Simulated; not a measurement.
# BeNi3C: one candidate structure

Where does BeNi3C go from the start given, cubic perovskite type (Pm-3m, No. 221)?

Computed with an electronic-structure code (DFT PBE, scalar-relativistic, plane waves, PAW, unless a step's input says otherwise).

### 1 The structure to begin with

It takes space group Pm-3m (No. 221, cubic). The conventional cell has a = 3.477 Å, b = 3.477 Å, c = 3.477 Å, α = 90.00°, β = 90.00°, γ = 90.00°. Be (site symmetry m-3m) is surrounded by 12 Ni at 2.46 Å. Around Ni (site symmetry 4/mmm) lie 2 C at 1.74 Å. Around C (site symmetry m-3m) lie 6 Ni at 1.74 Å.

As a file:

```
Be Ni C
1.0
     3.47670    0.00000    0.00000
     0.00000    3.47670    0.00000
     0.00000    0.00000    3.47670
Be Ni C
1 3 1
Direct
  0.00000 0.00000 0.00000
  0.00000 0.50000 0.50000
  0.50000 0.00000 0.50000
  0.50000 0.50000 0.00000
  0.50000 0.50000 0.50000
```

### 2 Probe: one point at the start

input.yaml reads:

```yaml
crystal:
  lattice:
    - [3.4767020045, 0.0, 0.0]
    - [0.0, 3.4767020045, 0.0]
    - [0.0, 0.0, 3.4767020045]
  atoms:
    - { symbol: Be, position: [0.0, 0.0, 0.0] }
    - { symbol: Ni, position: [0.0, 0.5, 0.5], spin: 2.0 }
    - { symbol: Ni, position: [0.5, 0.0, 0.5], spin: 2.0 }
    - { symbol: Ni, position: [0.5, 0.5, 0.0], spin: 2.0 }
    - { symbol: C, position: [0.5, 0.5, 0.5] }
basis:
  ecutwfc: 420
kpoints:
  mp_grid: { grid: [6, 6, 6] }
hamiltonian:
  xc: pbe
scf:
  occupations: { method: gaussian, width: 0.1 }
  lower_state_search: "off"
output:
  forces: true
  stress: true
  eigenvalues: true
  populations: true
magnetization:
  spin_polarized: true
```

Launch:

```console
> dft run input.yaml --threads 1 --pin off --max-ram 2560MiB --backend cpu --events-out ev --progress --plain --runs-dir out
```

The log of the run, cut to the lines that bear on the results:

```text
[...]
SCF converged after 15 iterations
Magnetization: -0.0000 μB (30.0000 up, 30.0000 down)
Absolute magnetization: 0.0000 μB (∫|ρ↑−ρ↓|, with the PAW one-centre terms)
Spin contamination: 0.0000 ħ² per cell (⟨S²⟩ above its minimum at these occupations)
Per-site moments (μB) at R_I (Å): [(-1.2661928706954835e-7, 1.0140898199630604), (-2.0885878080541665e-6, 0.7170697884281251), (-2.0885878084412902e-6, 0.7170697884281251), (-2.0885878079457416e-6, 0.7170697884281251), (-3.9849716954738533e-7, 0.7170697884281251)]
Free energy (F): -17861.415740 eV
[...]
E sigma→0 (E₀):  -17861.403324 eV
Entropy (-TS):   -0.024831 eV (-4.966 meV/atom)
Fermi energy:    18.160433 eV
[...]
--- Forces (eV/Å), atoms counted from 1 ---
  atom   1  Be    -0.00000000     0.00000000     0.00000000
  atom   2  Ni     0.00000000     0.00000000     0.00000000
  atom   3  Ni     0.00000000    -0.00000000    -0.00000000
  atom   4  Ni     0.00000000     0.00000000    -0.00000000
  atom   5  C      0.00000000     0.00000000     0.00000000
[...]
--- Stress (GPa, compression-positive) ---
       55.681025      -0.000000       0.000000
       -0.000000      55.681025       0.000000
        0.000000       0.000000      55.681025
  P = ⅓ Tr σ = 55.6810 GPa (556.810 kbar)
--- Band table (eV; the first three rows and the last of 40) ---
[...]
--- Löwdin populations: 5 sites ---
  site symbol       q [e]    m [muB]
     0     Be      0.9142     0.0000
     1     Ni     17.6786    -0.0000
     2     Ni     17.6786    -0.0000
     3     Ni     17.6786    -0.0000
     4      C      4.9232    -0.0000
  spilling = 0.018783 (of n_electrons = 60.000000)
```

It took 7.1 s on 1 thread of Arm Neoverse V2, shared host; peak memory 0.33 GiB.

Per atom:

| atom | Löwdin electrons |
| --- | --- |
| Be1 | 0.91 |
| Ni2 | 17.68 |
| Ni3 | 17.68 |
| Ni4 | 17.68 |
| C5 | 4.92 |

The Löwdin counts miss 1.13 of the 60 electrons, which the atomic orbitals do not span, so they are no charges.

Read-out: pressure 55.7 GPa, largest force 0.00 eV/Å, gap on this mesh none (metal). Stress or forces are large, so a loose relaxation on a coarse mesh comes first.

### 3 A loose first relaxation

input.yaml reads:

```yaml
crystal:
  lattice:
    - [3.4767020045, 0.0, 0.0]
    - [0.0, 3.4767020045, 0.0]
    - [0.0, 0.0, 3.4767020045]
  atoms:
    - { symbol: Be, position: [0.0, 0.0, 0.0] }
    - { symbol: Ni, position: [0.0, 0.5, 0.5] }
    - { symbol: Ni, position: [0.5, 0.0, 0.5] }
    - { symbol: Ni, position: [0.5, 0.5, 0.0] }
    - { symbol: C, position: [0.5, 0.5, 0.5] }
basis:
  ecutwfc: 420
kpoints:
  mp_grid: { grid: [6, 6, 6] }
hamiltonian:
  xc: pbe
scf:
  occupations: { method: gaussian, width: 0.1 }
  lower_state_search: "off"
output:
  forces: true
  stress: true
  eigenvalues: true
relax:
  adjacent_minimum: "off"
  f_tol: 0.04
  max_steps: 70
  cell: { stress_tol: 0.4 }
```

Launch:

```console
> dft run input.yaml --threads 1 --pin off --max-ram 2560MiB --backend cpu --events-out ev --progress --plain --runs-dir out
```

The log of the run:

```text
Warning: RAYON_NUM_THREADS=1 ignored (pool sized by the plan → 1); use --threads N
Engine: dft, aarch64-unknown-linux-gnu
Pseudopotentials: kind: paw
Pseudopotential: Be, paw, valence charge 2, recommended cutoff 420 eV (normal), Be.paw
Pseudopotential: Ni, paw, valence charge 18, recommended cutoff 420 eV (normal), Ni.paw
Pseudopotential: C, paw, valence charge 4, recommended cutoff 420 eV (normal), C.paw
Functional definition: PBE
  parameter kappa = 0.804
  parameter beta = 0.06672455060314922
  exchange = pbe_x(kappa = kappa, mu = beta*pi^2/3)
  correlation = pbe_c(beta = beta)
Crystal: 5 atoms, lattice volume = 42.024 Å³
Basis set: ecut = 420 eV, 799 PW (Γ), exchange–correlation on 48×48×48 points (8 copies of the dense FFT grid, shifted against one another)
Bands: 36, of which v1, the nominal top of the filled ones, is band 30 counted from 1 (29 counted from 0)
Symmetry: 48 space group operations
Space group: Pm-3m (ITA 221), of the structure as read, at distance tolerance 3.5e-5 Å
k-points: 20 of 216
Non-local potential: Be, projectors of the file, l = 0: 2, l = 1: 2, l = 2: 1
Non-local potential: Ni, projectors of the file, l = 0: 3, l = 1: 2, l = 2: 3, l = 3: 1
Non-local potential: C, projectors of the file, l = 0: 2, l = 1: 2, l = 2: 1
PAW form: soft (Blöchl's): semilocal exchange-correlation on the pseudo side does not see the compensation charge
PAW one-centre angular grid: Be, 110 points (default); XC on 64 Gauss nodes
PAW one-centre angular grid: Ni, 590 points (default); XC on 64 Gauss nodes
PAW one-centre angular grid: C, 110 points (default); XC on 64 Gauss nodes
Initial density: superposition of atomic densities (neutral atoms: chi_scale 0, normalization atom), corrected by the library's trained network
Initial wavefunctions: pseudopotential atomic-orbital guess
Functional: x = pbe(κ = 0.804, μ = 0.2195149727645171), c = pbe(β = 0.06672455060314922)
SCF iter   1: F=—  HF=-17861.416669 eV  |F-HF|=—  |Δ(HF+E_count)|=         —  Δρ=5.48e-3  dr2=8.04e-3  ethr=1.77e-3  ⟨swp⟩=6.0  Hψ=2803  notcnv=0  defer=3
preconditioner: auto → Kerker (q_TF=auto, 2.895 Å⁻¹)  [metal: Δε(μ)=0.100 eV  Ē_g=8.591 eV  σ=0.100 eV  W_gap=0.47  n_scr=18 (ndim 8)  ℏωp=34.4 eV  f_vac=0.001  D(μ)=4.95/eV (n_scr^D=80)]
SCF iter   2: F=—  HF=-17861.416063 eV  |F-HF|=—  |Δ(HF+E_count)|=   6.06e-4  Δρ=2.38e-3  dr2=2.07e-3  ethr=1.34e-5  ⟨swp⟩=2.0  Hψ=1245  notcnv=0  defer=3
SCF iter   3: F=—  HF=-17861.415822 eV  |F-HF|=—  |Δ(HF+E_count)|=   2.41e-4  Δρ=1.02e-3  dr2=2.85e-4  ethr=3.44e-6  ⟨swp⟩=2.0  Hψ=808  notcnv=0  defer=3
SCF iter   4: F=—  HF=-17861.415774 eV  |F-HF|=—  |Δ(HF+E_count)|=   4.80e-5  Δρ=1.49e-4  dr2=7.81e-6  ethr=4.75e-7  ⟨swp⟩=2.0  Hψ=976  notcnv=0  defer=3
SCF iter   5: F=—  HF=-17861.415740 eV  |F-HF|=—  |Δ(HF+E_count)|=   3.36e-5  Δρ=7.34e-5  dr2=2.36e-6  ethr=1.30e-8  ⟨swp⟩=2.1  Hψ=1098  notcnv=0  defer=3
SCF iter   6: F=-17861.415740 eV  HF=-17861.415740 eV  |F-HF|=8.65e-8  |Δ(HF+E_count)|=   5.28e-7  Δρ=1.27e-5  dr2=9.07e-8  ethr=1.67e-10  ⟨swp⟩=7.7  Hψ=3555  notcnv=0
SCF 1 converged in 6 iterations: F = -17861.415740 eV  dr2 = 9.07e-8
relax step   1: F+E_penalty+E_count = -17861.41573957 eV  Δ(F+E_penalty+E_count) = +0.000e0 eV  max|allowed force component| = 5.329e-29 eV/Å  Δτ_max = 0.0000 Å  P = +55.680 GPa  Ω = 42.024 Å³  (6 SCF iters, dr2 threshold 1.00e-7 eV, accepted)
Crystal: 5 atoms, lattice volume = 45.301 Å³
Basis set: ecut = 420 eV, 895 PW (Γ), exchange–correlation on 48×48×48 points (8 copies of the dense FFT grid, shifted against one another)
Initial density: handed on by an earlier stage of this run
Initial wavefunctions: those handed on with the density
iter 1 solved again at ethr=3.20e-4 eV; its pass at ethr=3.10e-3 eV (dr2=1.92e-1 eV) is discarded
SCF iter   1: F=—  HF=-17862.288210 eV  |F-HF|=—  |Δ(HF+E_count)|=         —  Δρ=2.21e-2  dr2=2.00e-1  ethr=3.20e-4  ⟨swp⟩=1.9  Hψ=3370  notcnv=0
preconditioner: auto → Kerker (q_TF=auto, 2.859 Å⁻¹)  [metal: Δε(μ)=0.059 eV  Ē_g=8.001 eV  σ=0.100 eV  W_gap=0.32  n_scr=18 (ndim 8)  ℏωp=33.1 eV  f_vac=0.001  D(μ)=4.60/eV (n_scr^D=56)]
SCF iter   2: F=—  HF=-17862.260376 eV  |F-HF|=—  |Δ(HF+E_count)|=   2.78e-2  Δρ=1.01e-2  dr2=5.37e-2  ethr=3.20e-4  ⟨swp⟩=2.0  Hψ=800  notcnv=0
SCF iter   3: F=—  HF=-17862.248289 eV  |F-HF|=—  |Δ(HF+E_count)|=   1.21e-2  Δρ=3.39e-3  dr2=3.87e-3  ethr=8.95e-5  ⟨swp⟩=2.1  Hψ=1211  notcnv=0
SCF iter   4: F=—  HF=-17862.247421 eV  |F-HF|=—  |Δ(HF+E_count)|=   8.68e-4  Δρ=7.84e-4  dr2=2.44e-4  ethr=6.44e-6  ⟨swp⟩=2.0  Hψ=1110  notcnv=0
SCF iter   5: F=—  HF=-17862.247347 eV  |F-HF|=—  |Δ(HF+E_count)|=   7.44e-5  Δρ=2.28e-4  dr2=2.27e-5  ethr=4.06e-7  ⟨swp⟩=2.5  Hψ=1374  notcnv=0
SCF iter   6: F=—  HF=-17862.247346 eV  |F-HF|=—  |Δ(HF+E_count)|=   7.24e-7  Δρ=5.49e-5  dr2=1.42e-6  ethr=3.78e-8  ⟨swp⟩=2.2  Hψ=1152  notcnv=0
SCF iter   7: F=-17862.247346 eV  HF=-17862.247346 eV  |F-HF|=2.29e-9  |Δ(HF+E_count)|=   2.01e-7  Δρ=1.37e-5  dr2=6.68e-8  ethr=8.33e-10  ⟨swp⟩=6.8  Hψ=3129  notcnv=0
SCF 2 converged in 7 iterations: F = -17862.247346 eV  dr2 = 6.68e-8
relax step   2: F+E_penalty+E_count = -17862.24734615 eV  Δ(F+E_penalty+E_count) = -8.316e-1 eV  max|allowed force component| = 8.798e-29 eV/Å  Δτ_max = 0.0000 Å  P = +27.729 GPa  Ω = 45.301 Å³  energy of the carried Pulay correction = -4.540e-3 eV  (7 SCF iters, dr2 threshold 5.00e-7 eV, accepted)
Crystal: 5 atoms, lattice volume = 49.093 Å³
Basis set: ecut = 420 eV, 949 PW (Γ), exchange–correlation on 48×48×48 points (8 copies of the dense FFT grid, shifted against one another)
iter 1 solved again at ethr=3.61e-4 eV; its pass at ethr=3.10e-3 eV (dr2=2.16e-1 eV) is discarded
SCF iter   1: F=—  HF=-17862.658257 eV  |F-HF|=—  |Δ(HF+E_count)|=         —  Δρ=2.22e-2  dr2=2.17e-1  ethr=3.61e-4  ⟨swp⟩=1.3  Hψ=3874  notcnv=0
preconditioner: auto → Kerker (q_TF=auto, 2.821 Å⁻¹)  [metal: Δε(μ)=0.062 eV  Ē_g=7.406 eV  σ=0.100 eV  W_gap=0.34  n_scr=18 (ndim 8)  ℏωp=31.8 eV  f_vac=0.001  D(μ)=4.62/eV (n_scr^D=56)]
SCF iter   2: F=—  HF=-17862.629380 eV  |F-HF|=—  |Δ(HF+E_count)|=   2.89e-2  Δρ=1.07e-2  dr2=6.30e-2  ethr=3.61e-4  ⟨swp⟩=2.0  Hψ=796  notcnv=0
SCF iter   3: F=—  HF=-17862.616888 eV  |F-HF|=—  |Δ(HF+E_count)|=   1.25e-2  Δρ=1.92e-3  dr2=1.36e-3  ethr=1.05e-4  ⟨swp⟩=2.1  Hψ=1184  notcnv=0
SCF iter   4: F=—  HF=-17862.616646 eV  |F-HF|=—  |Δ(HF+E_count)|=   2.42e-4  Δρ=8.57e-4  dr2=2.64e-4  ethr=2.26e-6  ⟨swp⟩=2.0  Hψ=1121  notcnv=0
SCF iter   5: F=—  HF=-17862.616572 eV  |F-HF|=—  |Δ(HF+E_count)|=   7.41e-5  Δρ=1.80e-4  dr2=2.57e-5  ethr=4.40e-7  ⟨swp⟩=1.5  Hψ=772  notcnv=0
SCF iter   6: F=—  HF=-17862.616566 eV  |F-HF|=—  |Δ(HF+E_count)|=   6.27e-6  Δρ=4.85e-5  dr2=1.64e-6  ethr=4.29e-8  ⟨swp⟩=2.1  Hψ=987  notcnv=0
SCF iter   7: F=-17862.616565 eV  HF=-17862.616565 eV  |F-HF|=3.18e-8  |Δ(HF+E_count)|=   4.12e-7  Δρ=1.49e-5  dr2=8.37e-8  ethr=8.33e-10  ⟨swp⟩=7.5  Hψ=3317  notcnv=0
SCF 3 converged in 7 iterations: F = -17862.616565 eV  dr2 = 8.37e-8
relax step   3: F+E_penalty+E_count = -17862.61656528 eV  Δ(F+E_penalty+E_count) = -3.692e-1 eV  max|allowed force component| = 1.373e-29 eV/Å  Δτ_max = 0.0000 Å  P = +5.287 GPa  Ω = 49.093 Å³  energy of the carried Pulay correction = -9.389e-3 eV  (7 SCF iters, dr2 threshold 5.00e-7 eV, accepted)
[... 10 lines left out ...]
relax step   4: F+E_penalty+E_count = -17862.63353671 eV  Δ(F+E_penalty+E_count) = -1.697e-2 eV  max|allowed force component| = 2.087e-29 eV/Å  Δτ_max = 0.0000 Å  P = +0.679 GPa  Ω = 50.081 Å³  energy of the carried Pulay correction = -1.059e-2 eV  (6 SCF iters, dr2 threshold 5.00e-7 eV, accepted)
[... 14 lines left out ...]
relax step   5: F+E_penalty+E_count = -17862.63367683 eV  Δ(F+E_penalty+E_count) = -1.401e-4 eV  max|allowed force component| = 2.210e-29 eV/Å  Δτ_max = 0.0000 Å  P = +0.002 GPa  Ω = 50.233 Å³  energy of the carried Pulay correction = -1.077e-2 eV  (6 SCF iters, dr2 threshold 5.00e-7 eV, accepted)
[... 12 lines left out ...]
relax step   6: F+E_penalty+E_count = -17862.66180192 eV  Δ(F+E_penalty+E_count) = -2.813e-2 eV  max|allowed force component| = 9.657e-30 eV/Å  Δτ_max = 0.0000 Å  P = +0.990 GPa  Ω = 50.233 Å³  stress off target by 9.90e-1 GPa  SCF on the basis re-selected at this cell (its energy is not comparable with the rows above)  (7 SCF iters)
[... 13 lines left out ...]
relax step   7: F+E_penalty+E_count = -17862.66229040 eV  Δ(F+E_penalty+E_count) = -4.885e-4 eV  max|allowed force component| = 1.154e-28 eV/Å  Δτ_max = 0.0000 Å  P = +0.078 GPa  Ω = 50.458 Å³  energy of the carried Pulay correction = -2.566e-4 eV  (6 SCF iters, dr2 threshold 5.00e-7 eV, accepted)
iter 1 solved again at ethr=1.76e-7 eV; its pass at ethr=3.10e-3 eV (dr2=1.06e-4 eV) is discarded
SCF iter   1: F=—  HF=-17862.662438 eV  |F-HF|=—  |Δ(HF+E_count)|=         —  Δρ=1.70e-5  dr2=2.98e-8  ethr=1.76e-7  ⟨swp⟩=3.0  Hψ=4556  notcnv=0
eigensolver tolerance schedule: the retry pair's looser diagonalisation over-reported the residual by 3547.67 of it (diagonalisation noise at 0.25 of the residual, at the tolerance the schedule requests for it); recorded, not acted on — ethr = c·dr2/N_el stays at c = 1.0e-1
preconditioner: auto → Resta (q_TF=auto, 2.808 Å⁻¹)  ε∞=20.0  [insulator: Δε(μ)=0.166 eV  Ē_g=7.201 eV  σ=0.100 eV  W_gap=0.65  n_scr=18 (ndim 8)  ℏωp=31.4 eV  f_vac=0.000  D(μ)=5.15/eV (n_scr^D=80)  ε∞_Penn≈20.0]
SCF iter   2: F=—  HF=-17862.662578 eV  |F-HF|=—  |Δ(HF+E_count)|=   1.40e-4  Δρ=9.02e-6  dr2=9.98e-9  ethr=4.96e-11  ⟨swp⟩=2.7  Hψ=1497  notcnv=0
iter 3 did not close the SCF: its close was put off for the readings that it lacked (scf_convergence_deferred on its scf_iter line)
SCF iter   3: F=-17862.662578 eV  HF=-17862.662578 eV  |F-HF|=5.09e-10  |Δ(HF+E_count)|=   5.55e-9  Δρ=3.30e-6  dr2=1.35e-9  ethr=1.66e-11  ⟨swp⟩=2.0  Hψ=806  notcnv=0
iter 4 did not close the SCF: its close was put off for the readings that it lacked (scf_convergence_deferred on its scf_iter line)
SCF iter   4: F=-17862.662578 eV  HF=-17862.662578 eV  |F-HF|=2.55e-11  |Δ(HF+E_count)|=  8.73e-10  Δρ=3.77e-7  dr2=6.32e-11  ethr=2.25e-12  ⟨swp⟩=2.0  Hψ=1044  notcnv=0
iter 5 did not close the SCF: its close was put off for the readings that it lacked (scf_convergence_deferred on its scf_iter line)
SCF iter   5: F=-17862.662578 eV  HF=-17862.662578 eV  |F-HF|=3.64e-12  |Δ(HF+E_count)|=  3.64e-12  Δρ=1.68e-7  dr2=9.96e-12  ethr=1.00e-12  ⟨swp⟩=1.0  Hψ=720  notcnv=0
SCF iter   6: F=-17862.662578 eV  HF=-17862.662578 eV  |F-HF|=7.28e-12  |Δ(HF+E_count)|=  3.64e-12  Δρ=7.47e-8  dr2=2.26e-12  ethr=1.00e-12  ⟨swp⟩=2.1  Hψ=2116  notcnv=0
SCF 8 converged in 6 iterations: F = -17862.662578 eV  dr2 = 2.26e-12
relax step   8: F+E_penalty+E_count = -17862.66257799 eV  Δ(F+E_penalty+E_count) = -2.876e-4 eV  max|allowed force component| = 8.283e-29 eV/Å  Δτ_max = 0.0000 Å  P = +0.073 GPa  Ω = 50.458 Å³  stress off target by 7.28e-2 GPa  SCF on the basis re-selected at this cell (its energy is not comparable with the rows above)  (6 SCF iters)
basis re-selected at this cell: Δ(F+E_penalty+E_count) = -2.876e-4 eV, ΔP = -0.005 GPa vs the last step (what re-selecting the basis moved, of the pressure what is left beyond the Pulay correction that the steps carried, after the strain that the cell walked since its last selection, with what the two solves' SCF thresholds leave and, on support functions, any second-order correction that the steps lacked; it is no measure of the basis error at this ecutwfc). This SCF's stress stands 7.28e-2 GPa from its target on what of the cell is left free (relax.cell.stress_tol is 4.00e-1 GPa) and its largest allowed force component is 8.28e-29 eV/Å (relax.f_tol is 4.00e-2 eV/Å): within both
SCF converged after 6 iterations
Free energy (F): -17862.662578 eV
Harris-Foulkes:  -17862.662578 eV  (|F-HF|=7.28e-12)
Internal energy: -17862.636843 eV  (E = F + TS)
E sigma→0 (E₀):  -17862.649710 eV
Entropy (-TS):   -0.025735 eV (-5.147 meV/atom)
Fermi energy:    14.378852 eV
--- Per-component energies (eV) ---
  E_band       = -1029.840850
  E_kinetic    = 956.715039
  E_local      = -12761.191790  (includes V_loc(G=0)·N_el)
  E_nonlocal   = 1939.408579
  E_hartree    = 5414.796556
  E_xc         = -322.266633
  E_vxc        = -408.606720  (∫ρ·V_xc dr)
  E_paw        = -5048.800747  (= ΣΔE_a)
  E_vpaw       = -1585.760337  (= ΣTr[D̂ρ^β])
  E_aug_tail   = 0.001409  (compensation charges beyond the density's cutoff)
  E_ewald      = -8041.299257
  E_smearing   = -0.025735  (= −TS)
  E_closure    = -0.000000  (closes the sum)
  Σ components = -17862.662578   (vs F -17862.662578, Δ=0.00e0)
--- Forces (eV/Å), atoms counted from 1 ---
  atom   1  Be    -0.00000000     0.00000000    -0.00000000
  atom   2  Ni    -0.00000000     0.00000000    -0.00000000
  atom   3  Ni     0.00000000     0.00000000    -0.00000000
  atom   4  Ni    -0.00000000     0.00000000    -0.00000000
  atom   5  C      0.00000000     0.00000000    -0.00000000
  max |Σ_I F_I| component: 4.94e-29 eV/Å
--- Stress (GPa, compression-positive) ---
        0.072833      -0.000000      -0.000000
       -0.000000       0.072833       0.000000
       -0.000000       0.000000       0.072833
  P = ⅓ Tr σ = 0.0728 GPa (0.728 kbar)
--- Band table (eV; the first three rows and the last of 20) ---
  k-point 0: bands = ["-89.0605", "-89.0420", "-89.0420", "-49.9449", "-49.9449", "-49.9449", "-49.2156", "-49.2156", "-49.2156", "-49.2057", "-49.2057", "-49.2057", "0.2417", "7.5825", "10.7194", "10.7194", "10.7194", "10.7431", "10.7431", "10.7431", "11.3113", "11.3113", "12.5957", "12.5957", "13.0098", "13.0098", "13.0098", "13.6342", "13.6342", "13.6342", "13.9622", "17.6042", "17.9060", "17.9060", "17.9060", "20.5454"]
  k-point 1: bands = ["-89.0594", "-89.0431", "-89.0420", "-49.9445", "-49.9445", "-49.9441", "-49.2166", "-49.2151", "-49.2151", "-49.2065", "-49.2065", "-49.2058", "0.4258", "7.6712", "9.6696", "10.2245", "10.2245", "10.7866", "11.1105", "11.1105", "11.2514", "11.4809", "12.5979", "12.8387", "12.9611", "12.9923", "12.9923", "13.6344", "13.8409", "13.8409", "13.8606", "17.5378", "17.8535", "18.1145", "18.1145", "20.6713"]
  k-point 2: bands = ["-89.0566", "-89.0459", "-89.0420", "-49.9438", "-49.9438", "-49.9425", "-49.2184", "-49.2137", "-49.2137", "-49.2086", "-49.2086", "-49.2062", "0.8569", "7.2934", "9.0862", "9.8280", "9.8280", "10.7171", "10.8802", "11.2483", "11.2483", "11.9039", "12.5918", "12.7107", "12.8572", "12.9276", "12.9276", "13.5872", "13.6348", "14.3462", "14.3462", "17.6174", "17.9003", "18.4866", "18.4866", "21.0849"]
  k-point 19: bands = ["-89.0481", "-89.0481", "-89.0481", "-50.0283", "-49.8979", "-49.8979", "-49.2501", "-49.2501", "-49.2501", "-49.1751", "-49.1751", "-49.1751", "3.0461", "6.9085", "6.9085", "6.9085", "9.9296", "11.8989", "11.8989", "11.8989", "12.1504", "12.1504", "12.1504", "12.6380", "12.6380", "12.6380", "13.3304", "13.3304", "13.7176", "13.7176", "13.7176", "15.9909", "15.9909", "15.9909", "17.5881", "25.2438"]
--- Relaxed structure (6 steps of the walk, 6 accepted, 2 SCFs on fresh bases) ---
  F+E_penalty+E_count = -17862.66257799 eV   max|allowed force component| = 8.283e-29 eV/Å   (the final SCF, on the basis selected at the relaxed cell)
  cell:  # Å, volume = 50.4577 Å³
    - [3.6952396268872634, 7.222237291452134e-34, 2.3512394737727502e-33]
    - [2.086424106419505e-34, 3.6952396268872634, -1.2839532962581572e-34]
    - [2.800623127463105e-33, -1.2839532962581572e-34, 3.6952396268872634]
  atoms:
    - { symbol: Be, position: [2.077324223537955e-36, 7.789965837646869e-37, -3.0871346097742616e-36] }
    - { symbol: Ni, position: [-8.078483091232885e-37, 0.49999999999999994, 0.49999999999999994] }
    - { symbol: Ni, position: [0.49999999999999994, -2.3946932019993672e-36, 0.49999999999999994] }
    - { symbol: Ni, position: [0.49999999999999994, 0.49999999999999994, 2.3081380260014758e-37] }
    - { symbol: C, position: [0.49999999999999994, 0.49999999999999994, 0.49999999999999994] }
```

Run time: 19 s. Hardware: 1 thread of Arm Neoverse V2, shared host; peak memory 0.33 GiB.

Relaxation path:

```csv
step,energy from step 1 (eV/cell),largest force component (eV/Å),pressure (GPa),volume (Å³)
1,0.0000,0.0000,55.68,42.02
2,-0.8316,0.0000,27.73,45.30
3,-1.2008,0.0000,5.29,49.09
4,-1.2178,0.0000,0.68,50.08
5,-1.2179,0.0000,0.00,50.23
6,-1.2461,0.0000,0.99,50.23
7,-1.2465,0.0000,0.08,50.46
8,-1.2468,0.0000,0.07,50.46
```

Step 1 is the start. Steps 6, 8 each repeat the geometry before them on a plane-wave basis chosen anew, so the energy can jump there without any move.

|  | before | after | change |
| --- | --- | --- | --- |
| a (Å) | 3.477 | 3.695 | +6.3 % |
| b (Å) | 3.477 | 3.695 | +6.3 % |
| c (Å) | 3.477 | 3.695 | +6.3 % |
| volume (Å³/atom) | 8.40 | 10.09 | +20.1 % |
| shortest distance (Å) | 1.738 | 1.848 | +6.3 % |
| space group (0.01 Å) | Pm-3m | Pm-3m | same |

The run keeps the 48 symmetry operations of the start, so it could not have lowered the symmetry.

(Part 1 of 2 ends here.)
